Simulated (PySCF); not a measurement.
# CH₄BF₂OP: electronic excitations at several levels of theory

Aim: compute the electronic excitations of CH₄BF₂OP (`FC(F)OBP`) at several levels, and see how far they spread and what each costs.

Computed with PySCF 2.14.0, with density-fitted response routines of our own, on a single molecule in the gas phase. Atoms are numbered from 0 throughout.

## 1. Starting geometry

10 atoms, charge 0, multiplicity 1; geometry from: GFN2-xTB. The atoms were then displaced at random by about 0.01 Å, so the start is not that level's minimum.

Bonds of the start (Å): F0–C1 1.33, C1–F2 1.36, C1–O3 1.36, O3–B4 1.32, B4–P5 1.90, C1–H6 1.11, B4–H7 1.17, P5–H8 1.39, P5–H9 1.38.

## 2. Optimising the geometry at PBE0-D3(BJ)/def2-SVP

The job: settings as JSON, then the geometry in Å.

```
{"job": {"xc": "PBE0", "basis": "def2-SVP", "d3": "d3bj", "grid": 1, "shake": 0.01, "kind": "geom"}, "charge": 0, "multiplicity": 1}
F     -2.515600    -0.571630     0.608480
C     -1.341490     0.036120     0.785820
F     -1.318790     1.066190    -0.102280
O     -0.334210    -0.864800     0.596680
B      0.692200    -0.852180    -0.236670
P      1.164730     0.569050    -1.410320
H     -1.309550     0.464890     1.808870
H      1.305980    -1.848550    -0.227310
H      1.175740     1.621410    -0.495540
H      2.531420     0.358570    -1.348780
```

Launch:

```
$ OMP_NUM_THREADS=1 python probes_run.py task.json out
```

The driver reads the jobs from task.json and runs them one after another.

Standard output:

```text
step   0  E = -680.81832491  max force = 0.038315
step   1  E = -680.82247720  max force = 0.008819
step   2  E = -680.82270153  max force = 0.003299
step   3  E = -680.82269386  max force = 0.001814
step   4  E = -680.82274874  max force = 0.000629
step   5  E = -680.82276815  max force = 0.000317
step   6  E = -680.82277738  max force = 0.000377
optimisation converged
```

It took 26 s on 1 thread of Arm Neoverse V2, shared host; peak memory 0.45 GiB.

Along the way:

```tsv
step	energy from step 0 (eV)	largest force component (eV/Å)
0	0.0000	1.9702
1	-0.1130	0.4535
2	-0.1191	0.1696
3	-0.1189	0.0933
4	-0.1204	0.0323
5	-0.1209	0.0163
6	-0.1212	0.0194
```

Distances of close pairs at the start and the end, largest changes first:

```tsv
bond	before (Å)	after (Å)	change (Å)
O3–B4	1.322	1.364	+0.042
P5–H9	1.384	1.423	+0.039
B4–H7	1.170	1.208	+0.038
P5–H8	1.394	1.420	+0.026
C1–F2	1.360	1.344	-0.016
B4–P5	1.903	1.911	+0.008
C1–H6	1.110	1.103	-0.007
C1–O3	1.365	1.360	-0.005
```

The final coordinates are the input of the step that follows.

```tsv
at the end point	value
point group (found at 0.08 Å tolerance)	C1
rotational constants (GHz, main isotopes)	6.119, 1.661, 1.414
dipole moment (D)	2.04
```

## 3. Ultraviolet spectrum: LDA/def2-SVPD

The job: settings as JSON, then the geometry in Å.

```
{"job": {"kind": "uv", "xc": "LDA", "basis": "def2-SVPD", "ip": true}, "charge": 0, "multiplicity": 1}
F     -2.534879    -0.518845     0.529530
C     -1.360272     0.033601     0.841407
F     -1.221661     1.139831     0.091132
O     -0.378844    -0.875944     0.598923
B      0.688183    -0.839296    -0.250413
P      1.189843     0.558133    -1.453698
H     -1.360159     0.320502     1.905981
H      1.306081    -1.876317    -0.298876
H      1.128316     1.702277    -0.614764
H      2.592607     0.335707    -1.366290
```

Method: TDDFT LDA/def2-SVPD, vertical, gas phase, core orbitals frozen in the response.

Standard output:

```text
coarse grid: 9536 points
cycle   1  E = -677.4471781382  dE =  6.884e-01  |g| = 7.892e-01  |ddm| = 4.067e+00
cycle   2  E = -677.1180545587  dE =  3.291e-01  |g| = 1.575e+00  |ddm| = 1.998e+00
cycle   3  E = -677.5531708056  dE = -4.351e-01  |g| = 1.769e-01  |ddm| = 1.321e+00
cycle   4  E = -677.5586440656  dE = -5.473e-03  |g| = 9.057e-02  |ddm| = 2.499e-01
cycle   5  E = -677.5600476461  dE = -1.404e-03  |g| = 1.928e-02  |ddm| = 7.265e-02
cycle   6  E = -677.5601278173  dE = -8.017e-05  |g| = 5.065e-03  |ddm| = 3.227e-02
cycle   7  E = -677.5601341804  dE = -6.363e-06  |g| = 1.152e-03  |ddm| = 7.751e-03
final grid: 90248 points
cycle   8  E = -677.6339186579  dE = -3.757e-05  |g| = 4.351e-03  |ddm| = 5.568e-02
cycle   9  E = -677.6339090230  dE =  9.635e-06  |g| = 8.420e-03  |ddm| = 1.136e-02
cycle  10  E = -677.6339218492  dE = -1.283e-05  |g| = 1.128e-03  |ddm| = 7.440e-03
cycle  11  E = -677.6339221023  dE = -2.531e-07  |g| = 3.856e-04  |ddm| = 1.347e-03
cycle  12  E = -677.6339221289  dE = -2.659e-08  |g| = 8.263e-05  |ddm| = 4.254e-04
cycle  13  E = -677.6339221305  dE = -1.633e-09  |g| = 1.877e-05  |ddm| = 1.354e-04
cycle  14  E = -677.6339221306  dE = -9.095e-11  |g| = 5.297e-06  |ddm| = 3.752e-05
converged SCF energy = -677.6339221306

Static polarisability (au): isotropic 64.808, principal 52.833 63.112 78.479

Singlet excitations
state   eV       nm        f      main configurations
  1   4.8649    254.9   0.06652   H->L 0.94
  2   6.0300    205.6   0.05035   H-1->L 0.93
  3   6.1916    200.2   0.04356   H->L+1 0.94
  4   6.5639    188.9   0.03677   H->L+2 0.92
  5   7.0021    177.1   0.01457   H->L+3 0.90
  6   7.0303    176.4   0.01340   H-2->L 0.91
  7   7.3760    168.1   0.04704   H->L+4 0.51, H->L+5 0.38
  8   7.4664    166.1   0.12062   H->L+5 0.55, H->L+4 0.31
  9   7.5425    164.4   0.01249   H-3->L 0.69, H-4->L 0.21
 10   7.6075    163.0   0.02470   H-1->L+1 0.89

Triplet excitations (Tamm-Dancoff, eV): 3.9335 5.4590 5.8838 5.9981
Vertical ionisation energy (delta-SCF) = 9.7248 eV
Vertical electron affinity (delta-SCF) = -0.4707 eV
```

It took 37 s on 1 thread of Arm Neoverse V2, shared host; peak memory 0.47 GiB.

The orbitals next to the gap, with their largest atomic shares:

```tsv
orbital	eV	atoms
HOMO−3	-9.57	O3 28 %, P5 19 %, H9 10 %
HOMO−2	-9.10	P5 22 %, H9 14 %, O3 13 %
HOMO−1	-7.95	P5 29 %, B4 23 %, O3 18 %
HOMO	-6.51	P5 58 %, B4 17 %, O3 7 %
LUMO	-2.27	B4 45 %, P5 20 %, O3 18 %
LUMO+1	-0.43	B4 31 %, P5 24 %, H9 16 %
LUMO+2	-0.25	P5 46 %, H8 18 %, B4 10 %
```

With each of the 10 states as a Gaussian band of 0.4 eV half-width at 1/e, the curve within the window shown has maxima at 255 nm (ε 2,700), 201 nm (ε 4,100), 167 nm (ε 8,400) L/(mol cm). Beyond the last state computed it falls off for lack of states. The curve at chosen wavelengths:

(nm, ε (L/mol/cm)): (157, 2571), (162, 6499), (168, 8282), (173, 5999), (178, 3597), (184, 2639), (189, 2943), (194, 3594), (200, 4130), (205, 3896), (210, 3043), (216, 1782), (221, 1003), (226, 647), (231, 703), (237, 1185), (242, 1763), (247, 2304), (253, 2668), (258, 2642), (263, 2353), (269, 1809), (274, 1327), (279, 905), (285, 525), (290, 314)

Further results of this job:

```tsv
property	computed
dipole moment (D)	1.85
polarisability (Å³)	9.60
HOMO–LUMO gap (eV)	4.24
−ε(HOMO) (eV)	6.51
```

## 4. Excited states and response: PBE/def2-SVPD

The job, as its differences from that of step 3:

```diff
@@ -1,2 +1,2 @@
-{"job": {"kind": "uv", "xc": "LDA", "basis": "def2-SVPD", "ip": true}, "charge": 0, "multiplicity": 1}
+{"job": {"kind": "uv", "xc": "PBE", "basis": "def2-SVPD", "ip": true}, "charge": 0, "multiplicity": 1}
 F     -2.534879    -0.518845     0.529530
```

Level: TDDFT PBE/def2-SVPD, vertical, gas phase, core orbitals frozen in the response.

Standard output:

```text
coarse grid: 9536 points
cycle   1  E = -680.5697399729  dE =  7.001e-01  |g| = 8.176e-01  |ddm| = 4.012e+00
cycle   2  E = -680.2396144036  dE =  3.301e-01  |g| = 1.591e+00  |ddm| = 1.997e+00
cycle   3  E = -680.6824719842  dE = -4.429e-01  |g| = 1.651e-01  |ddm| = 1.337e+00
cycle   4  E = -680.6870765497  dE = -4.605e-03  |g| = 9.013e-02  |ddm| = 2.390e-01
cycle   5  E = -680.6884928778  dE = -1.416e-03  |g| = 1.733e-02  |ddm| = 7.270e-02
cycle   6  E = -680.6885586226  dE = -6.574e-05  |g| = 4.834e-03  |ddm| = 3.003e-02
cycle   7  E = -680.6885644145  dE = -5.792e-06  |g| = 1.103e-03  |ddm| = 7.461e-03
final grid: 90248 points
cycle   8  E = -680.8054049094  dE = -3.106e-05  |g| = 1.294e-02  |ddm| = 8.785e-02
cycle   9  E = -680.8053296667  dE =  7.524e-05  |g| = 2.381e-02  |ddm| = 3.252e-02
cycle  10  E = -680.8054367934  dE = -1.071e-04  |g| = 1.850e-03  |ddm| = 2.086e-02
cycle  11  E = -680.8054375169  dE = -7.235e-07  |g| = 6.960e-04  |ddm| = 2.483e-03
cycle  12  E = -680.8054376138  dE = -9.695e-08  |g| = 1.292e-04  |ddm| = 7.407e-04
cycle  13  E = -680.8054376172  dE = -3.392e-09  |g| = 2.829e-05  |ddm| = 1.745e-04
cycle  14  E = -680.8054376174  dE = -1.828e-10  |g| = 7.300e-06  |ddm| = 4.551e-05
converged SCF energy = -680.8054376174

Static polarisability (au): isotropic 64.010, principal 52.192 62.375 77.463

Singlet excitations
state   eV       nm        f      main configurations
  1   4.9383    251.1   0.06878   H->L 0.94
  2   6.1183    202.6   0.04976   H-1->L 0.73, H->L+1 0.23
  3   6.1656    201.1   0.03296   H->L+1 0.73, H-1->L 0.21
  4   6.5685    188.8   0.03684   H->L+2 0.93
  5   6.9576    178.2   0.01692   H->L+3 0.95
  6   7.1505    173.4   0.02130   H-2->L 0.90
  7   7.3227    169.3   0.01414   H->L+5 0.58, H->L+4 0.35
  8   7.4642    166.1   0.14427   H->L+4 0.50, H->L+5 0.36
  9   7.6149    162.8   0.02302   H-1->L+1 0.82, H->L+6 0.11
 10   7.6399    162.3   0.01784   H-3->L 0.59, H-4->L 0.22, H->L+6 0.12

Triplet excitations (Tamm-Dancoff, eV): 3.8987 5.4880 5.7548 5.9067
Vertical ionisation energy (delta-SCF) = 9.5419 eV
Vertical electron affinity (delta-SCF) = -0.5830 eV
```

It took 52 s on 1 thread of Arm Neoverse V2, shared host; peak memory 0.63 GiB.

Key values: HOMO -6.39 eV, LUMO -2.05 eV; lowest singlet 4.94 eV.

## 5. Excited states and response: B3LYP/def2-SVPD

The job, as its differences from that of step 4:

```diff
@@ -1,2 +1,2 @@
-{"job": {"kind": "uv", "xc": "PBE", "basis": "def2-SVPD", "ip": true}, "charge": 0, "multiplicity": 1}
+{"job": {"kind": "uv", "xc": "B3LYP", "basis": "def2-SVPD", "ip": true}, "charge": 0, "multiplicity": 1}
 F     -2.534879    -0.518845     0.529530
```

With the program's defaults for keys left out, this is: TDDFT B3LYP/def2-SVPD, vertical, gas phase, core orbitals frozen in the response.

Standard output:

```text
coarse grid: 9536 points
cycle   1  E = -681.1271556238  dE =  7.492e-01  |g| = 8.488e-01  |ddm| = 3.927e+00
cycle   2  E = -680.9669312347  dE =  1.602e-01  |g| = 1.301e+00  |ddm| = 1.744e+00
cycle   3  E = -681.2520404591  dE = -2.851e-01  |g| = 8.200e-02  |ddm| = 1.069e+00
cycle   4  E = -681.2528871961  dE = -8.467e-04  |g| = 5.654e-02  |ddm| = 1.360e-01
cycle   5  E = -681.2534732929  dE = -5.861e-04  |g| = 1.081e-02  |ddm| = 4.522e-02
cycle   6  E = -681.2534935447  dE = -2.025e-05  |g| = 2.198e-03  |ddm| = 1.329e-02
cycle   7  E = -681.2534945954  dE = -1.051e-06  |g| = 3.023e-04  |ddm| = 2.986e-03
final grid: 90248 points
cycle   8  E = -681.3434853773  dE = -2.867e-05  |g| = 4.378e-03  |ddm| = 5.268e-02
cycle   9  E = -681.3434818611  dE =  3.516e-06  |g| = 6.504e-03  |ddm| = 7.521e-03
cycle  10  E = -681.3434884030  dE = -6.542e-06  |g| = 3.490e-04  |ddm| = 4.379e-03
cycle  11  E = -681.3434884165  dE = -1.346e-08  |g| = 2.524e-04  |ddm| = 5.407e-04
cycle  12  E = -681.3434884284  dE = -1.193e-08  |g| = 2.864e-05  |ddm| = 2.183e-04
cycle  13  E = -681.3434884286  dE = -1.769e-10  |g| = 1.001e-05  |ddm| = 6.045e-05
converged SCF energy = -681.3434884286

Static polarisability (au): isotropic 61.499, principal 50.819 60.366 73.313

Singlet excitations
state   eV       nm        f      main configurations
  1   5.2024    238.3   0.06745   H->L 0.92
  2   6.4800    191.3   0.05467   H->L+1 0.87
  3   6.5094    190.5   0.03724   H-1->L 0.82, H->L+1 0.08
  4   6.8222    181.7   0.06708   H->L+2 0.88
  5   7.4231    167.0   0.01488   H->L+3 0.81, H->L+5 0.08
  6   7.6532    162.0   0.15127   H->L+5 0.77, H->L+4 0.10
  7   7.7615    159.7   0.02059   H->L+4 0.84
  8   7.9390    156.2   0.01223   H-2->L 0.89
  9   8.1930    151.3   0.02490   H-1->L+1 0.87
 10   8.2768    149.8   0.02242   H->L+6 0.88, H-1->L+1 0.08

Triplet excitations (Tamm-Dancoff, eV): 4.1973 5.8312 5.9287 6.1730
Vertical ionisation energy (delta-SCF) = 9.7404 eV
Vertical electron affinity (delta-SCF) = -0.6664 eV
```

Wall time 48 s (1 thread of Arm Neoverse V2, shared host); peak memory 0.77 GiB.

Key values: HOMO -7.30 eV, LUMO -1.31 eV; lowest singlet 5.20 eV.

## 6. Excited states and response: PBE0/def2-SVPD

The job, as its differences from that of step 5:

```diff
@@ -1,2 +1,2 @@
-{"job": {"kind": "uv", "xc": "B3LYP", "basis": "def2-SVPD", "ip": true}, "charge": 0, "multiplicity": 1}
+{"job": {"kind": "uv", "xc": "PBE0", "basis": "def2-SVPD", "ip": true}, "charge": 0, "multiplicity": 1}
 F     -2.534879    -0.518845     0.529530
```

Level: TDDFT PBE0/def2-SVPD, vertical, gas phase, core orbitals frozen in the response.

Standard output:

```text
coarse grid: 9536 points
cycle   1  E = -680.6422416658  dE =  7.562e-01  |g| = 7.915e-01  |ddm| = 3.767e+00
cycle   2  E = -680.5434271105  dE =  9.881e-02  |g| = 1.116e+00  |ddm| = 1.569e+00
cycle   3  E = -680.7534962026  dE = -2.101e-01  |g| = 6.040e-02  |ddm| = 9.300e-01
cycle   4  E = -680.7539243865  dE = -4.282e-04  |g| = 4.277e-02  |ddm| = 1.035e-01
cycle   5  E = -680.7542732809  dE = -3.489e-04  |g| = 9.157e-03  |ddm| = 3.885e-02
cycle   6  E = -680.7542872158  dE = -1.393e-05  |g| = 1.799e-03  |ddm| = 9.861e-03
cycle   7  E = -680.7542878876  dE = -6.719e-07  |g| = 2.372e-04  |ddm| = 2.376e-03
final grid: 90248 points
cycle   8  E = -680.8421131177  dE = -2.773e-05  |g| = 7.197e-03  |ddm| = 6.392e-02
cycle   9  E = -680.8421062641  dE =  6.854e-06  |g| = 9.661e-03  |ddm| = 1.551e-02
cycle  10  E = -680.8421230859  dE = -1.682e-05  |g| = 7.057e-04  |ddm| = 8.475e-03
cycle  11  E = -680.8421231959  dE = -1.100e-07  |g| = 2.550e-04  |ddm| = 1.137e-03
cycle  12  E = -680.8421232085  dE = -1.267e-08  |g| = 8.065e-05  |ddm| = 2.953e-04
cycle  13  E = -680.8421232096  dE = -1.077e-09  |g| = 1.661e-05  |ddm| = 8.511e-05
cycle  14  E = -680.8421232097  dE = -7.117e-11  |g| = 3.449e-06  |ddm| = 3.146e-05
converged SCF energy = -680.8421232097

Static polarisability (au): isotropic 60.915, principal 50.376 59.740 72.629

Singlet excitations
state   eV       nm        f      main configurations
  1   5.2842    234.6   0.06743   H->L 0.91
  2   6.5747    188.6   0.04382   H-1->L 0.86
  3   6.6900    185.3   0.05055   H->L+1 0.88
  4   6.9286    178.9   0.07734   H->L+2 0.83
  5   7.6606    161.8   0.05545   H->L+3 0.51, H->L+5 0.33
  6   7.8592    157.8   0.11620   H->L+5 0.56, H->L+3 0.23, H->L+4 0.09
  7   8.0304    154.4   0.02108   H->L+4 0.73, H->L+3 0.13, H-2->L 0.09
  8   8.0632    153.8   0.01520   H-2->L 0.78
  9   8.4241    147.2   0.03101   H-1->L+1 0.92
 10   8.6042    144.1   0.04163   H->L+6 0.82

Triplet excitations (Tamm-Dancoff, eV): 4.1902 5.8010 5.9229 6.2747
Vertical ionisation energy (delta-SCF) = 9.7013 eV
```

Wall time 33 s (1 thread of Arm Neoverse V2, shared host); peak memory 0.78 GiB.

Key values: HOMO -7.52 eV, LUMO -1.11 eV; lowest singlet 5.28 eV.

## 7. Excited states and response: BHandHLYP/def2-SVPD

The job, as its differences from that of step 6:

```diff
@@ -1,2 +1,2 @@
-{"job": {"kind": "uv", "xc": "PBE0", "basis": "def2-SVPD", "ip": true}, "charge": 0, "multiplicity": 1}
+{"job": {"kind": "uv", "xc": "BHandHLYP", "basis": "def2-SVPD", "ip": true}, "charge": 0, "multiplicity": 1}
 F     -2.534879    -0.518845     0.529530
```

Method: TDDFT BHandHLYP/def2-SVPD, vertical, gas phase, core orbitals frozen in the response.

Standard output:

```text
coarse grid: 9536 points
cycle   1  E = -680.9801494142  dE =  8.229e-01  |g| = 8.263e-01  |ddm| = 3.684e+00
cycle   2  E = -680.9855900767  dE = -5.441e-03  |g| = 8.661e-01  |ddm| = 1.438e+00
cycle   3  E = -681.1098226158  dE = -1.242e-01  |g| = 4.865e-02  |ddm| = 7.655e-01
cycle   4  E = -681.1102765956  dE = -4.540e-04  |g| = 2.504e-02  |ddm| = 9.119e-02
cycle   5  E = -681.1104117782  dE = -1.352e-04  |g| = 7.341e-03  |ddm| = 3.095e-02
cycle   6  E = -681.1104214975  dE = -9.719e-06  |g| = 1.943e-03  |ddm| = 7.011e-03
final grid: 90248 points
cycle   7  E = -681.1687621271  dE = -1.293e-05  |g| = 1.634e-03  |ddm| = 3.238e-02
cycle   8  E = -681.1687623086  dE = -1.815e-07  |g| = 1.499e-03  |ddm| = 3.635e-03
cycle   9  E = -681.1687626945  dE = -3.859e-07  |g| = 1.735e-04  |ddm| = 1.371e-03
cycle  10  E = -681.1687627002  dE = -5.701e-09  |g| = 9.377e-05  |ddm| = 2.804e-04
cycle  11  E = -681.1687627020  dE = -1.840e-09  |g| = 1.941e-05  |ddm| = 1.033e-04
cycle  12  E = -681.1687627021  dE = -8.208e-11  |g| = 7.479e-06  |ddm| = 2.301e-05
converged SCF energy = -681.1687627021

Static polarisability (au): isotropic 58.567, principal 49.075 57.887 68.739

Singlet excitations
state   eV       nm        f      main configurations
  1   5.5790    222.2   0.06394   H->L 0.85, H-1->L 0.11
  2   6.9112    179.4   0.05084   H->L+1 0.63, H->L+2 0.18, H->L+4 0.09
  3   6.9602    178.1   0.03680   H-1->L 0.56, H->L+3 0.15, H->L+1 0.14
  4   7.1909    172.4   0.11962   H->L+3 0.29, H-1->L 0.26, H->L+2 0.18
  5   7.8852    157.2   0.12693   H->L+5 0.79
  6   8.1913    151.4   0.05837   H->L+4 0.51, H->L+3 0.22, H->L+1 0.10
  7   8.4926    146.0   0.01353   H->L+2 0.42, H->L+4 0.25, H->L+3 0.17
  8   8.7956    141.0   0.00508   H-2->L 0.87
  9   8.9556    138.4   0.03429   H-1->L+1 0.78
 10   9.0592    136.9   0.05952   H->L+7 0.65, H->L+8 0.13

Triplet excitations (Tamm-Dancoff, eV): 4.5172 5.9596 6.2231 6.5421
Vertical ionisation energy (delta-SCF) = 9.7027 eV
```

Run time: 32 s. Hardware: 1 thread of Arm Neoverse V2, shared host; peak memory 0.78 GiB.

Key values: HOMO -8.51 eV, LUMO -0.08 eV; lowest singlet 5.58 eV.

## 8. TDDFT and polarisability: CAM-B3LYP/def2-SVPD

The job, as its differences from that of step 7:

```diff
@@ -1,2 +1,2 @@
-{"job": {"kind": "uv", "xc": "BHandHLYP", "basis": "def2-SVPD", "ip": true}, "charge": 0, "multiplicity": 1}
+{"job": {"kind": "uv", "xc": "CAM-B3LYP", "basis": "def2-SVPD", "ip": true}, "charge": 0, "multiplicity": 1}
 F     -2.534879    -0.518845     0.529530
```

With the program's defaults for keys left out, this is: TDDFT CAM-B3LYP/def2-SVPD, vertical, gas phase, core orbitals frozen in the response.

Standard output:

```text
coarse grid: 9536 points
cycle   1  E = -680.9866455069  dE =  8.275e-01  |g| = 8.778e-01  |ddm| = 3.781e+00
cycle   2  E = -680.9499191541  dE =  3.673e-02  |g| = 1.055e+00  |ddm| = 1.605e+00
cycle   3  E = -681.1307481724  dE = -1.808e-01  |g| = 5.428e-02  |ddm| = 8.904e-01
cycle   4  E = -681.1312815346  dE = -5.334e-04  |g| = 2.894e-02  |ddm| = 1.017e-01
cycle   5  E = -681.1314484990  dE = -1.670e-04  |g| = 1.029e-02  |ddm| = 3.398e-02
cycle   6  E = -681.1314667455  dE = -1.825e-05  |g| = 2.568e-03  |ddm| = 9.645e-03
cycle   7  E = -681.1314682295  dE = -1.484e-06  |g| = 3.386e-04  |ddm| = 3.794e-03
final grid: 90248 points
cycle   8  E = -681.2226178049  dE = -2.264e-05  |g| = 3.659e-03  |ddm| = 3.568e-02
cycle   9  E = -681.2226169965  dE =  8.084e-07  |g| = 4.443e-03  |ddm| = 5.828e-03
cycle  10  E = -681.2226199454  dE = -2.949e-06  |g| = 2.253e-04  |ddm| = 2.794e-03
cycle  11  E = -681.2226199501  dE = -4.699e-09  |g| = 2.058e-04  |ddm| = 4.215e-04
cycle  12  E = -681.2226199579  dE = -7.763e-09  |g| = 1.983e-05  |ddm| = 1.835e-04
cycle  13  E = -681.2226199580  dE = -1.071e-10  |g| = 6.412e-06  |ddm| = 4.174e-05
converged SCF energy = -681.2226199580

Static polarisability (au): isotropic 60.446, principal 50.282 59.526 71.529

Singlet excitations
state   eV       nm        f      main configurations
  1   5.3876    230.1   0.06106   H->L 0.86, H-1->L 0.10
  2   6.6995    185.1   0.03984   H-1->L 0.78
  3   6.7797    182.9   0.05381   H->L+1 0.73, H->L+2 0.14, H->L+4 0.09
  4   7.0144    176.8   0.10552   H->L+3 0.40, H->L+2 0.26, H->L+1 0.11
  5   7.7434    160.1   0.12174   H->L+5 0.79
  6   8.0609    153.8   0.05186   H->L+4 0.53, H->L+3 0.17, H->L+1 0.10
  7   8.3606    148.3   0.01250   H-2->L 0.75
  8   8.4054    147.5   0.01068   H->L+2 0.33, H->L+3 0.18, H->L+4 0.17
  9   8.6383    143.5   0.03517   H-1->L+1 0.82
 10   8.9212    139.0   0.04569   H->L+7 0.59, H->L+8 0.16

Triplet excitations (Tamm-Dancoff, eV): 4.3874 5.9032 6.0327 6.4042
Vertical ionisation energy (delta-SCF) = 9.8001 eV
```

Run time: 40 s. Hardware: 1 thread of Arm Neoverse V2, shared host; peak memory 0.83 GiB.

In short: HOMO -8.80 eV, LUMO 0.01 eV; lowest singlet 5.39 eV.

## 9. TDDFT and polarisability: wB97X-D/def2-SVPD

The job, as its differences from that of step 8:

```diff
@@ -1,2 +1,2 @@
-{"job": {"kind": "uv", "xc": "CAM-B3LYP", "basis": "def2-SVPD", "ip": true}, "charge": 0, "multiplicity": 1}
+{"job": {"kind": "uv", "xc": "wB97X-D", "basis": "def2-SVPD", "ip": true}, "charge": 0, "multiplicity": 1}
 F     -2.534879    -0.518845     0.529530
```

With the program's defaults for keys left out, this is: TDDFT wB97X-D/def2-SVPD, vertical, gas phase, core orbitals frozen in the response.

Standard output:

```text
coarse grid: 9536 points
cycle   1  E = -680.9789555508  dE =  8.307e-01  |g| = 8.832e-01  |ddm| = 3.643e+00
cycle   2  E = -680.9812338368  dE = -2.278e-03  |g| = 9.560e-01  |ddm| = 1.534e+00
cycle   3  E = -681.1291878778  dE = -1.480e-01  |g| = 5.317e-02  |ddm| = 8.231e-01
cycle   4  E = -681.1298161615  dE = -6.283e-04  |g| = 2.442e-02  |ddm| = 1.136e-01
cycle   5  E = -681.1299549695  dE = -1.388e-04  |g| = 9.299e-03  |ddm| = 3.650e-02
cycle   6  E = -681.1299715861  dE = -1.662e-05  |g| = 2.614e-03  |ddm| = 1.029e-02
cycle   7  E = -681.1299734729  dE = -1.887e-06  |g| = 4.105e-04  |ddm| = 4.891e-03
final grid: 90248 points
cycle   8  E = -681.2167658334  dE = -9.619e-05  |g| = 7.676e-03  |ddm| = 1.070e-01
cycle   9  E = -681.2167670215  dE = -1.188e-06  |g| = 8.284e-03  |ddm| = 1.788e-02
cycle  10  E = -681.2167771644  dE = -1.014e-05  |g| = 7.225e-04  |ddm| = 5.106e-03
cycle  11  E = -681.2167772916  dE = -1.272e-07  |g| = 4.106e-04  |ddm| = 1.780e-03
cycle  12  E = -681.2167773302  dE = -3.859e-08  |g| = 9.895e-05  |ddm| = 7.391e-04
cycle  13  E = -681.2167773325  dE = -2.363e-09  |g| = 3.010e-05  |ddm| = 1.837e-04
cycle  14  E = -681.2167773329  dE = -3.840e-10  |g| = 5.773e-06  |ddm| = 9.988e-05
converged SCF energy = -681.2167773329

Static polarisability (au): isotropic 60.212, principal 50.273 59.223 71.141

Singlet excitations
state   eV       nm        f      main configurations
  1   5.4678    226.8   0.06334   H->L 0.87, H-1->L 0.09
  2   6.7631    183.3   0.03990   H-1->L 0.78, H->L+2 0.10
  3   6.9422    178.6   0.05052   H->L+1 0.47, H->L+2 0.33, H->L+4 0.09
  4   7.1063    174.5   0.11839   H->L+2 0.37, H->L+1 0.34, H->L+3 0.15
  5   7.8621    157.7   0.14262   H->L+5 0.85
  6   8.3273    148.9   0.03953   H->L+4 0.54, H-2->L 0.12, H->L+1 0.09
  7   8.4003    147.6   0.02917   H-2->L 0.77, H->L+4 0.10
  8   8.8064    140.8   0.03604   H-1->L+1 0.58, H-1->L+2 0.10
  9   8.8450    140.2   0.01978   H->L+3 0.40, H->L+7 0.20, H-1->L+1 0.14
 10   9.0945    136.3   0.04517   H-1->L+2 0.51, H-1->L+1 0.09

Triplet excitations (Tamm-Dancoff, eV): 4.5244 6.0572 6.1757 6.6643
Vertical ionisation energy (delta-SCF) = 9.7922 eV
```

It took 36 s on 1 thread of Arm Neoverse V2, shared host; peak memory 0.79 GiB.

This run: HOMO -9.35 eV, LUMO 0.76 eV; lowest singlet 5.47 eV.

(Continued in part 2 of 2.)
